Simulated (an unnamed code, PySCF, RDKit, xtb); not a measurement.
# Isomers of CH6NO3Ta, a sample narrowed down, part 2 of 2

Which of a sample of isomers of CH6NO3Ta is the most stable in the gas at 298.15 K, and what are its properties? The sample is small against all isomers, and the most stable one of this formula need not be in it. One structure proposed beforehand is put among the starts (marked given), to see whether the search confirms or beats it.

xtb, the unnamed code and PySCF; isolated molecules. The steps go on from the part before.

## 10. The final energy

Single points at CCSD(T)/def2-SVP + MP2/def2-TZVPP - MP2/def2-SVP on the refined geometries decide the order.

c246ar, CCSD(T)/def2-SVP:

The input, input.yaml:

```yaml
basis:
  gaussian: {orbitals: def2-SVP}
crystal:
  periodic: [false, false, false]
  atoms:
    - {symbol: C, position_ang: [-0.322636, -1.963705, 0.581268]}
    - {symbol: "N", position_ang: [-0.097301, -0.622683, 0.185309]}
    - {symbol: O, position_ang: [1.930004, 1.171856, -1.092710]}
    - {symbol: O, position_ang: [-1.157017, 1.543913, -1.588439]}
    - {symbol: O, position_ang: [0.069846, 2.173559, 1.241952]}
    - {symbol: Ta, position_ang: [0.184430, 1.054614, -0.309926]}
    - {symbol: H, position_ang: [0.549864, -2.606838, 0.364816]}
    - {symbol: H, position_ang: [-1.189847, -2.405335, 0.057209]}
    - {symbol: H, position_ang: [-0.523441, -2.042486, 1.665334]}
    - {symbol: H, position_ang: [2.633785, 0.541087, -1.257914]}
    - {symbol: H, position_ang: [-1.901849, 1.087934, -1.985650]}
    - {symbol: H, position_ang: [-0.098835, 2.012883, 2.172650]}
magnetization: {spin_polarized: false}
correlation: {method: ccsd_t, frozen_orbitals: {O: 1, H: 0, C: 1, Ta: 0, "N": 1}}
```

Run with:

```bash
$ dft run input.yaml --threads 2 --pin off --max-ram 6090MiB --events-out events.jsonl --progress --plain --runs-dir runs
```

What it wrote (excerpt; [...] marks lines left out):

```text
Warning: RAYON_NUM_THREADS=2 ignored (pool sized by the plan → 2); use --threads N
Functional definition: HF
  name "HF"
[...]
1307 factors; integrals over basis functions are off by at most 1.2e-3 eV
[...]
mean field -10250.95401385 eV, -376.7156116628 hartree, gradient 2.8e-6 eV, S^2 0.000000; 0 other end points of the search recorded, 0 dependent functions left out
5 core orbitals not correlated: weight in the atoms' cores, before any rotation towards them, 1.000 or more for the frozen orbitals, at most 0.000 for the correlated occupied ones
reference -10250.95401385 eV, -376.7156116628 hartree; 23, 23 occupied and 104, 104 virtual orbitals, 1307 factors
second order -32.10523947 eV of doubles, -0.00000000 eV of singles
cycle   1  -30.88983129 eV  change     1.2e0 eV  update   2.1e-1
[...]
cycle   9  -32.21675335 eV  change   -2.5e-5 eV  update   5.3e-5
perturbative correction -1.13851347 eV, -0.0418395984 hartree
Total energy: -10284.30928067 eV, -377.9413951096 hartree
```

Run time: 61 s. Hardware: 2 threads of Arm Neoverse V2, shared host; peak memory 1.1 GiB.

## 11. c246ar at MP2/def2-TZVPP

The input, input.yaml:

```yaml
basis:
  gaussian: {orbitals: def2-TZVPP}
crystal:
  periodic: [false, false, false]
  atoms:
    - symbol: C
      position_ang: [-0.322636, -1.963705, 0.581268]
    - symbol: N
      position_ang: [-0.097301, -0.622683, 0.185309]
    - symbol: O
      position_ang: [1.930004, 1.171856, -1.092710]
    - symbol: O
      position_ang: [-1.157017, 1.543913, -1.588439]
    - symbol: O
      position_ang: [0.069846, 2.173559, 1.241952]
    - symbol: Ta
      position_ang: [0.184430, 1.054614, -0.309926]
    - symbol: H
      position_ang: [0.549864, -2.606838, 0.364816]
    - symbol: H
      position_ang: [-1.189847, -2.405335, 0.057209]
    - symbol: H
      position_ang: [-0.523441, -2.042486, 1.665334]
    - symbol: H
      position_ang: [2.633785, 0.541087, -1.257914]
    - symbol: H
      position_ang: [-1.901849, 1.087934, -1.985650]
    - symbol: H
      position_ang: [-0.098835, 2.012883, 2.172650]
correlation: {method: mp2, frozen_orbitals: {O: 1, H: 0, C: 1, Ta: 0, "N": 1}}
```

Run with:

```bash
$ dft run input.yaml --threads 2 --pin off --max-ram 6090MiB --events-out events.jsonl --progress --plain --runs-dir runs
```

What it wrote:

```text
Warning: RAYON_NUM_THREADS=2 ignored (pool sized by the plan → 2); use --threads N
[... 2 set-up lines as earlier in the session ...]
  exchange = exact_x
  correlation = 0
1826 factors; integrals over basis functions are off by at most 1.0e-3 eV
mean field evaluation 1: about -10251.4779 eV, gradient 7.7e1 eV
mean field evaluation 2: about -10251.7234 eV, gradient 7.8e1 eV
mean field evaluation 4: about -10262.1806 eV, gradient 1.0e1 eV
mean field evaluation 8: about -10262.4581 eV, gradient 9.4e-1 eV
mean field -10262.46047720 eV, -377.1384663917 hartree, gradient 4.7e-6 eV, S^2 0.000000; 0 other end points of the search recorded, 0 dependent functions left out
5 core orbitals not correlated: weight in the atoms' cores, before any rotation towards them, 1.000 or more for the frozen orbitals, at most 0.000 for the correlated occupied ones
reference -10262.46047720 eV, -377.1384663917 hartree; 23, 23 occupied and 267, 267 virtual orbitals, 1826 factors
second order -41.51303668 eV of doubles, -0.00000000 eV of singles
Total energy: -10303.97351388 eV, -378.6640423512 hartree
```

It took 11 s on 2 threads of Arm Neoverse V2, shared host; peak memory 0.82 GiB.

## 12. c616 at CCSD(T)/def2-SVP

The input, input.yaml:

```yaml
crystal:
  periodic: [false, false, false]
  atoms:
    - {symbol: C, position_ang: [0.428897, -1.802024, 0.838400]}
    - {symbol: N, position_ang: [0.501024, -0.437967, 0.536082]}
    - {symbol: O, position_ang: [1.732325, 1.036182, -1.448712]}
    - {symbol: O, position_ang: [-0.994671, 1.812991, -2.018220]}
    - {symbol: O, position_ang: [-1.008385, 1.861630, 0.872538]}
    - {symbol: Ta, position_ang: [0.039602, 1.142524, -0.559068]}
    - {symbol: H, position_ang: [1.143250, -2.341830, 0.179428]}
    - {symbol: H, position_ang: [-0.562458, -2.255808, 0.639646]}
    - {symbol: H, position_ang: [0.732365, -2.033196, 1.877437]}
    - {symbol: H, position_ang: [2.655790, 1.113564, -1.202123]}
    - {symbol: H, position_ang: [-1.629729, 1.581472, -2.696014]}
    - {symbol: H, position_ang: [-0.852704, 2.146920, 1.774785]}
basis:
  gaussian: {orbitals: def2-SVP}
magnetization: {spin_polarized: true, initial_magnetization: 2}
correlation: {method: ccsd_t, frozen_orbitals: {O: 1, H: 0, C: 1, Ta: 0, "N": 1}}
scf: {omitted_lower_state_checks: [cluster_reference]}
```

Run with:

```bash
$ dft run input.yaml --threads 2 --pin off --max-ram 6090MiB --events-out events.jsonl --progress --plain --runs-dir runs
```

What it wrote (excerpt; [...] marks lines left out):

```text
Warning: RAYON_NUM_THREADS=2 ignored (pool sized by the plan → 2); use --threads N
[... 2 set-up lines as earlier in the session ...]
[...]
1305 factors; integrals over basis functions are off by at most 1.2e-3 eV
[...]
mean field -10249.06144520 eV, -376.6460610476 hartree, gradient 1.4e-6 eV, S^2 2.014774; 5 other end points of the search recorded, 0 dependent functions left out
5 core orbitals not correlated: weight in the atoms' cores, before any rotation towards them, 1.000 or more for the frozen orbitals, at most 0.000 for the correlated occupied ones
reference -10249.06144520 eV, -376.6460610476 hartree; 24, 22 occupied and 103, 105 virtual orbitals, 1305 factors
second order -30.16024363 eV of doubles, -0.00000000 eV of singles
cycle   1  -29.86740213 eV  change    2.9e-1 eV  update   1.8e-1
[...]
cycle  13  -31.04695671 eV  change    1.7e-5 eV  update   1.5e-5
perturbative correction -0.99518913 eV, -0.0365725260 hartree
Total energy: -10281.10359104 eV, -377.8235881884 hartree
Checks for a lower state left out: cluster_reference
```

Run time: 5.1 min. Hardware: 2 threads of Arm Neoverse V2, shared host; peak memory 2.9 GiB.

## 13. The ranking

Energies in kcal/mol from c246ar; G adds the thermal terms to the CCSD(T)/def2-SVP + MP2/def2-TZVPP - MP2/def2-SVP energy. The columns left of the relaxed level are at the tight-binding geometries, except for labels with r, relaxed at the screening level.

| label | SMILES | spin | r2SCAN-D4/def2-SVP | PBE0-D4/def2-SVP | HF/def2-SVP | MP2/def2-SVP | CCSD(T)/def2-SVP + MP2/def2-TZVPP - MP2/def2-SVP | G | share at equilibrium | T1 |
| --- | --- | --- | --- | --- | --- | --- | --- | --- | --- | --- |
| c246ar | [CH3][N][Ta]([OH])([OH])[OH] ‡ | singlet | 0.0 | 0.0 | 0.0 | 0.0 | 0.0 | 0.0 | 100.0 % | 0.018 |
| c616 | [CH3][N][Ta]([OH])([OH])[OH] ‡ | triplet | 84.1 | 68.6 | 43.6 | 88.5 | 76.8 | 76.9 | < 0.1 % | 0.023 |

‡ marks the bonded skeleton alone, with all bonds drawn single: no Lewis structure was assigned that passes a check against the bond lengths.

Lowest found: c246ar, `[CH3][N][Ta]([OH])([OH])[OH]` ‡, a singlet. Bond lengths: C1–N2 1.416 Å, N2–Ta6 1.771 Å, O3–Ta6 1.917 Å, O4–Ta6 1.917 Å, O5–Ta6 1.917 Å, C1–H7 1.105 Å, C1–H8 1.105 Å, C1–H9 1.105 Å, O3–H10 0.959 Å, O4–H11 0.959 Å, O5–H12 0.959 Å. Some angles: C1–N2–Ta6 180.0°, N2–Ta6–O3 108.5°, N2–Ta6–O4 108.5°, N2–Ta6–O5 108.5°, O3–Ta6–O4 110.4°, O3–Ta6–O5 110.5°, O4–Ta6–O5 110.4°, N2–C1–H7 111.8°, N2–C1–H8 111.8°, N2–C1–H9 111.8°.

```xyz
12

C    -0.3226   -1.9637    0.5813
N    -0.0973   -0.6227    0.1853
O     1.9300    1.1719   -1.0927
O    -1.1570    1.5439   -1.5884
O     0.0698    2.1736    1.2420
Ta    0.1844    1.0546   -0.3099
H     0.5499   -2.6068    0.3648
H    -1.1898   -2.4053    0.0572
H    -0.5234   -2.0425    1.6653
H     2.6338    0.5411   -1.2579
H    -1.9018    1.0879   -1.9856
H    -0.0988    2.0129    2.1726
```

‡ marks the bonded skeleton alone, with all bonds drawn single: no Lewis structure was assigned that passes a check against the bond lengths.

## 14. Density, orbitals and dipole (PBE0/def2-SVPD)

The input, input.yaml:

```yaml
crystal:
  periodic: [false, false, false]
  atoms:
    - {symbol: C, position_ang: [-0.322636, -1.963705, 0.581268]}
    - {symbol: "N", position_ang: [-0.097301, -0.622683, 0.185309]}
    - {symbol: O, position_ang: [1.930004, 1.171856, -1.092710]}
    - {symbol: O, position_ang: [-1.157017, 1.543913, -1.588439]}
    - {symbol: O, position_ang: [0.069846, 2.173559, 1.241952]}
    - {symbol: Ta, position_ang: [0.184430, 1.054614, -0.309926]}
    - {symbol: H, position_ang: [0.549864, -2.606838, 0.364816]}
    - {symbol: H, position_ang: [-1.189847, -2.405335, 0.057209]}
    - {symbol: H, position_ang: [-0.523441, -2.042486, 1.665334]}
    - {symbol: H, position_ang: [2.633785, 0.541087, -1.257914]}
    - {symbol: H, position_ang: [-1.901849, 1.087934, -1.985650]}
    - {symbol: H, position_ang: [-0.098835, 2.012883, 2.172650]}
basis:
  gaussian:
    orbitals: def2-SVPD
magnetization:
  spin_polarized: false
hamiltonian:
  xc: pbe0
output: {forces: true, orbitals: {seedname: orbitals}}
```

Run with:

```bash
$ dft run input.yaml --threads 2 --pin off --max-ram 6090MiB --events-out events.jsonl --progress --plain --runs-dir runs
```

What it wrote (excerpt; [...] marks lines left out):

```text
Warning: RAYON_NUM_THREADS=2 ignored (pool sized by the plan → 2); use --threads N
[... 2 set-up lines as earlier in the session ...]
[...]
1630 factors; their error is unknown
[...]
mean field -10307.09654725 eV, -378.7788117105 hartree, gradient 1.9e-5 eV, S^2 0.000000; 0 other end points of the search recorded, 0 dependent functions left out
[...]
reference -10307.09659097 eV, -378.7788133172 hartree; 28, 28 occupied and 164, 164 virtual orbitals, 1630 factors
Total energy: -10307.09659097 eV, -378.7788133172 hartree
Atom 0 at    -0.322636    -1.963705     0.581268 Å, force    -0.020617    -0.122792     0.036252 eV/Å
Atom 1 at    -0.097301    -0.622683     0.185309 Å, force     0.003089     0.018349    -0.005431 eV/Å
Atom 2 at     1.930004     1.171856    -1.092710 Å, force     0.294140     0.006725    -0.128925 eV/Å
Atom 3 at    -1.157017     1.543913    -1.588439 Å, force    -0.229825     0.069827    -0.213143 eV/Å
Atom 4 at     0.069846     2.173559     1.241952 Å, force    -0.021601     0.176721     0.267331 eV/Å
Atom 5 at     0.184430     1.054614    -0.309926 Å, force    -0.062446    -0.369967     0.109183 eV/Å
Atom 6 at     0.549864    -2.606838     0.364816 Å, force    -0.025575     0.053381    -0.001592 eV/Å
Atom 7 at    -1.189847    -2.405335     0.057209 Å, force     0.035612     0.046398     0.009451 eV/Å
Atom 8 at    -0.523441    -2.042486     1.665334 Å, force     0.012367     0.033555    -0.047211 eV/Å
Atom 9 at     2.633785     0.541087    -1.257914 Å, force    -0.095074     0.057082     0.028603 eV/Å
Atom 10 at    -1.901849     1.087934    -1.985650 Å, force     0.092187     0.034434     0.058554 eV/Å
Atom 11 at    -0.098835     2.012883     2.172650 Å, force     0.017743    -0.003713    -0.113072 eV/Å
Dipole moment:    -0.076568    -0.455690     0.134533 e Å
```

Run time: 8.4 s. Hardware: 2 threads of Arm Neoverse V2, shared host; peak memory 0.54 GiB.

## 15. Electronic excitations (TD-PBE0/def2-SVPD)

An in-house driver calls PySCF's response routines at TD-PBE0/def2-SVPD; it has no typed input.

What it wrote:

```text
coarse grid: 49552 points
cycle   1  E = -378.1187109287  dE = -1.223e+01  |g| = 1.629e+00  |ddm| = 8.990e+00
cycle   2  E = -377.1746872672  dE =  9.440e-01  |g| = 2.558e+00  |ddm| = 4.015e+00
cycle   3  E = -378.7418331434  dE = -1.567e+00  |g| = 4.036e-01  |ddm| = 2.641e+00
cycle   4  E = -378.7609363192  dE = -1.910e-02  |g| = 2.833e-01  |ddm| = 6.260e-01
cycle   5  E = -378.7785481468  dE = -1.761e-02  |g| = 3.146e-02  |ddm| = 2.385e-01
cycle   6  E = -378.7787511277  dE = -2.030e-04  |g| = 9.353e-03  |ddm| = 4.346e-02
cycle   7  E = -378.7787689499  dE = -1.782e-05  |g| = 4.968e-03  |ddm| = 1.183e-02
cycle   8  E = -378.7787741645  dE = -5.215e-06  |g| = 1.525e-03  |ddm| = 4.478e-03
final grid: 103616 points
cycle   9  E = -378.7788406708  dE =  7.455e-07  |g| = 2.611e-03  |ddm| = 6.129e-03
cycle  10  E = -378.7788366830  dE =  3.988e-06  |g| = 5.118e-03  |ddm| = 5.538e-03
cycle  11  E = -378.7788418108  dE = -5.128e-06  |g| = 8.912e-04  |ddm| = 4.100e-03
cycle  12  E = -378.7788420014  dE = -1.907e-07  |g| = 1.285e-04  |ddm| = 7.418e-04
cycle  13  E = -378.7788420048  dE = -3.419e-09  |g| = 1.843e-05  |ddm| = 1.249e-04
cycle  14  E = -378.7788420049  dE = -7.572e-11  |g| = 3.551e-06  |ddm| = 1.960e-05
converged SCF energy = -378.7788420049

Static polarisability (au): isotropic 75.495, principal 68.003 68.006 90.476

Singlet excitations
state   eV       nm        f      main configurations
  1   5.5645    222.8   0.00000   H->L+1 0.45, H-1->L+2 0.45
  2   5.7202    216.7   0.00434   H->L 0.74, H-1->L 0.10
  3   5.7204    216.7   0.00436   H-1->L 0.74, H->L 0.10
  4   5.7978    213.8   0.00388   H-1->L+2 0.41, H->L+1 0.41, H-1->L 0.12
  5   5.7981    213.8   0.00389   H-1->L+1 0.41, H->L+2 0.41, H->L 0.12
  6   6.1988    200.0   0.03944   H-1->L+1 0.25, H->L+2 0.25, H->L+4 0.11
  7   6.5286    189.9   0.00000   H-1->L+7 0.23, H->L+6 0.23, H-1->L+4 0.22
  8   6.6125    187.5   0.00127   H->L+3 0.66

Triplet excitations (Tamm-Dancoff, eV): 4.8505 5.1745 5.1746
```

The roots found:

| excited state | energy (eV) | strength |
| --- | --- | --- |
| 1 | 5.564 | 0.0000 |
| 2 | 5.720 | 0.0043 |
| 3 | 5.720 | 0.0044 |
| 4 | 5.798 | 0.0039 |
| 5 | 5.798 | 0.0039 |
| 6 | 6.199 | 0.0394 |
| 7 | 6.529 | 0.0000 |
| 8 | 6.612 | 0.0013 |

## 16. The cation at the same geometry (PBE0/def2-SVPD)

Changes to input.yaml since step 14:

```diff
@@ -4,3 +4,3 @@
     - {symbol: C, position_ang: [-0.322636, -1.963705, 0.581268]}
-    - {symbol: "N", position_ang: [-0.097301, -0.622683, 0.185309]}
+    - {symbol: N, position_ang: [-0.097301, -0.622683, 0.185309]}
     - {symbol: O, position_ang: [1.930004, 1.171856, -1.092710]}
@@ -18,6 +18,7 @@
     orbitals: def2-SVPD
+total_charge: 1
 magnetization:
-  spin_polarized: false
+  spin_polarized: true
+  initial_magnetization: 1
 hamiltonian:
-  xc: pbe0
-output: {forces: true, orbitals: {seedname: orbitals}}
+  xc: {name: PBE0}
```

Run with:

```bash
$ dft run input.yaml --threads 2 --pin off --max-ram 6090MiB --events-out events.jsonl --progress --plain --runs-dir runs
```

What it wrote:

```text
Warning: RAYON_NUM_THREADS=2 ignored (pool sized by the plan → 2); use --threads N
[... 2 set-up lines as earlier in the session ...]
  parameter a = 0.25
  parameter kappa = 0.804
  parameter beta = 0.06672455060314922
  exchange = (1 - a)*pbe_x(kappa = kappa, mu = beta*pi^2/3) + a*exact_x
  correlation = pbe_c(beta = beta)
1630 factors; their error is unknown
mean field evaluation 1: about -10270.7916 eV, gradient 8.6e1 eV
mean field evaluation 2: about -10159.4312 eV, gradient 1.8e2 eV
mean field evaluation 4: about -10297.3482 eV, gradient 1.2e1 eV
mean field evaluation 8: about -10298.0096 eV, gradient 1.6e-1 eV
mean field evaluation 16: about -10298.0597 eV, gradient 2.2e-3 eV
mean field evaluation 32: about -10298.0599 eV, gradient 2.2e-3 eV
mean field evaluation 64: about -10298.0598 eV, gradient 2.4e-3 eV
mean field -10298.05986675 eV, -378.4467198273 hartree, gradient 9.3e-6 eV, S^2 0.755353; 2 other end points of the search recorded, 0 dependent functions left out
reference -10298.05991178 eV, -378.4467214821 hartree; 28, 27 occupied and 164, 165 virtual orbitals, 1630 factors
Total energy: -10298.05991178 eV, -378.4467214821 hartree
```

Run time: 3.8 min. Hardware: 2 threads of Arm Neoverse V2, shared host; peak memory 1 GiB.

Difference from the parent: 9.04 eV.

## 17. The anion at the same geometry (PBE0/def2-SVPD)

Changes to input.yaml since step 16:

```diff
@@ -18,3 +18,3 @@
     orbitals: def2-SVPD
-total_charge: 1
+total_charge: -1
 magnetization:
@@ -24 +24,3 @@
   xc: {name: PBE0}
+scf:
+  lower_state_search: off
```

Run with:

```bash
$ dft run input.yaml --threads 2 --pin off --max-ram 6090MiB --events-out events.jsonl --progress --plain --runs-dir runs
```

What it wrote (excerpt; [...] marks lines left out):

```text
Warning: RAYON_NUM_THREADS=2 ignored (pool sized by the plan → 2); use --threads N
[... 2 set-up lines as earlier in the session ...]
[...]
1630 factors; their error is unknown
[...]
mean field -10306.23377468 eV, -378.7471054032 hartree, gradient 5.1e-6 eV, S^2 0.750474; 0 other end points of the search recorded, 0 dependent functions left out
reference -10306.23382092 eV, -378.7471071026 hartree; 29, 28 occupied and 163, 164 virtual orbitals, 1630 factors
Total energy: -10306.23382092 eV, -378.7471071026 hartree
Checks for a lower state left out: stability, starts, cluster_reference, orbital_swaps, neighbouring_geometries, increment
```

It took 11 s on 2 threads of Arm Neoverse V2, shared host; peak memory 0.6 GiB.

Parent less the species with the added electron: -0.86 eV. In this basis the extra electron isn't bound at this geometry, so the number hangs on the basis; a diffuse state bound by the dipole can't be described by it.

## 18. The triplet at the same geometry (PBE0/def2-SVPD)

Changes to input.yaml since step 17:

```diff
@@ -16,11 +16,4 @@
 basis:
-  gaussian:
-    orbitals: def2-SVPD
-total_charge: -1
-magnetization:
-  spin_polarized: true
-  initial_magnetization: 1
-hamiltonian:
-  xc: {name: PBE0}
-scf:
-  lower_state_search: off
+  gaussian: {orbitals: def2-SVPD}
+magnetization: {spin_polarized: true, initial_magnetization: 2}
+hamiltonian: {xc: {name: PBE0}}
```

Run with:

```bash
$ dft run input.yaml --threads 2 --pin off --max-ram 6090MiB --events-out events.jsonl --progress --plain --runs-dir runs
```

What it wrote (excerpt; [...] marks lines left out):

```text
Warning: RAYON_NUM_THREADS=2 ignored (pool sized by the plan → 2); use --threads N
[... 2 set-up lines as earlier in the session ...]
[...]
1630 factors; their error is unknown
[...]
mean field -10302.13259215 eV, -378.5963897253 hartree, gradient 4.1e-6 eV, S^2 2.005953; 14 other end points of the search recorded, 0 dependent functions left out
reference -10302.13263614 eV, -378.5963913419 hartree; 29, 27 occupied and 163, 165 virtual orbitals, 1630 factors
Total energy: -10302.13263614 eV, -378.5963913419 hartree
```

It took 2.8 min on 2 threads of Arm Neoverse V2, shared host; peak memory 0.99 GiB.

It lies 4.96 eV above the singlet.

## 19. Outcome

This closing draws on all 2 parts.

| quantity | value |
| --- | --- |
| lowest structure found | [CH3][N][Ta]([OH])([OH])[OH] ‡, singlet |
| next finalist | [CH3][N][Ta]([OH])([OH])[OH] ‡, triplet, 76.9 kcal/mol higher in G |
| share at equilibrium, among the finalists | 100.0 % |
| funnel | 9 starts, 4 minima at GFN2-xTB from these starts (6 with those found later), 5 screening runs, 1 rescued, 3 relaxed, 2 ranked |
| dipole moment (PBE0/def2-SVPD) | 2.31 D |
| HOMO energy (PBE0/def2-SVPD) | -7.17 eV |
| LUMO energy (PBE0/def2-SVPD) | -0.24 eV |
| HOMO–LUMO gap (PBE0/def2-SVPD) | 6.93 eV |
| lowest excitation (TD-PBE0/def2-SVPD) | 5.56 eV (f = 0.000) |
| lowest triplet excitation, same level, Tamm-Dancoff | 4.85 eV |
| vertical ionisation energy | 9.04 eV |
| vertical electron affinity | -0.86 eV (unbound: the value depends on the basis) |
| vertical triplet less singlet | +4.96 eV |

What this shows: The search ends on `[CH3][N][Ta]([OH])([OH])[OH]` ‡. The margin of 76.9 kcal/mol over the next finalist is beyond the usual error of the last level; it says nothing of structures that weren't ranked. r2SCAN-D4/def2-SVP, PBE0-D4/def2-SVP, HF/def2-SVP and MP2/def2-SVP already put its bonding pattern lowest among the structures in one piece. Spin-orbit coupling, which matters for elements this heavy, is left out. The structure proposed beforehand is the winner. The search is not exhaustive (a finite list of starts, one conformer a finalist), so a lower isomer can't be ruled out. Only 1 drawn pattern was tried, so whole families of isomers are missing, and the result ranks this sample alone.

‡ marks the bonded skeleton alone, with all bonds drawn single: no Lewis structure was assigned that passes a check against the bond lengths.
